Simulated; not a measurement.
# SrC2: from a guess to a relaxed structure

Aim: relax a trial structure of SrC2 and see where it ends.

Program: an electronic-structure code. Level of theory: DFT PBE, scalar-relativistic, plane waves, PAW. These are calculated values, not measurements.

**1. The structure to begin with**

Symmetry: P6/mmm, No. 191, hexagonal system. Conventional cell: a = 4.910 Å, b = 4.910 Å, c = 5.545 Å, α = 90.00°, β = 90.00°, γ = 120.00°. Around Sr (site symmetry 6mm) lie 2 Sr at 2.76 to 2.79 Å and 6 C at 2.91 Å. C (site symmetry 3m) has 1 C at 1.50 Å as nearest neighbours.

As a file:

```cif
data_structure
_symmetry_space_group_name_H-M 'P 1'
_symmetry_Int_Tables_number 1
_cell_length_a 4.9100
_cell_length_b 4.9100
_cell_length_c 5.5455
_cell_angle_alpha 90.000
_cell_angle_beta 90.000
_cell_angle_gamma 120.000
_cell_volume 115.78
loop_
_atom_site_label
_atom_site_type_symbol
_atom_site_fract_x
_atom_site_fract_y
_atom_site_fract_z
_atom_site_occupancy
Sr1 Sr 0.00000 0.00000 0.25150 1
Sr2 Sr 0.00000 0.00000 0.74850 1
C1 C 0.33333 0.66667 0.86499 1
C2 C 0.33333 0.66667 0.13501 1
C3 C 0.66667 0.33333 0.13501 1
C4 C 0.66667 0.33333 0.86499 1
```

A structure generator made this guess: random cell by space group and Wyckoff sites (P6/mmm, No. 191). The dimensions are guesses.

**2. The guess as it stands, on a coarse mesh**

The input, input.yaml:

```yaml
crystal:
  lattice:
    - [4.90998751, 0.0, 0.0]
    - [-2.45499376, 4.25217392, 0.0]
    - [0.0, 0.0, 5.54547214]
  atoms:
    - { symbol: Sr, position: [0.0, 0.0, 0.2515011] }
    - { symbol: Sr, position: [0.0, 0.0, 0.7484989] }
    - { symbol: C, position: [0.33333333, 0.66666667, 0.86499369] }
    - { symbol: C, position: [0.33333333, 0.66666667, 0.13500631] }
    - { symbol: C, position: [0.66666667, 0.33333333, 0.13500631] }
    - { symbol: C, position: [0.66666667, 0.33333333, 0.86499369] }
basis:
  ecutwfc: 420
kpoints:
  mp_grid: { grid: [6, 6, 4] }
hamiltonian:
  xc: pbe
scf:
  occupations: { method: gaussian, width: 0.1 }
  lower_state_search: "off"
output:
  forces: true
  stress: true
  eigenvalues: true
```

On the command line:

```bash
$ dft run input.yaml --threads 1 --pin off --max-ram 2048MiB --backend cpu --events-out ev --progress --plain --runs-dir out
```

Further runs follow: spin check on a coarse mesh; rough relaxation on the coarse mesh; full relaxation.

**Question.** What will these runs give? Wanted: conventional cell; volume; energy over the elements; gap on the mesh.

As calculated:

```
                              quantity                                                                       value
symmetry at the end (tolerance 0.05 Å)                                                space group P6/mmm (No. 191)
                     conventional cell  a = 4.654 Å, b = 4.654 Å, c = 8.622 Å, α = 90.00°, β = 90.00°, γ = 120.00°
                                volume                                                               26.95 Å³/atom
              energy over the elements                                                               +0.95 eV/atom
                       gap on the mesh                                                                none (metal)
```

The space group P6/mmm (No. 191) is kept, and the volume per atom grows by 39.7 % from the first guess. With a positive formation energy it can't be a ground state. No finished test with a distortion of lower symmetry is shown, so the end may be a saddle point. Other magnetic orders were not searched.

Wall-clock times with 6 atoms in the input, where recorded: PBE single point (3 runs), 3.4 to 17 s each; PBE cell relaxation (2 runs), 1.8 to 2.4 min each. They ran on one thread of Intel Xeon Platinum 8488C (Sapphire Rapids). This isn't a like-for-like benchmark. The hosts were shared, so the times are rough. The program was a development build.
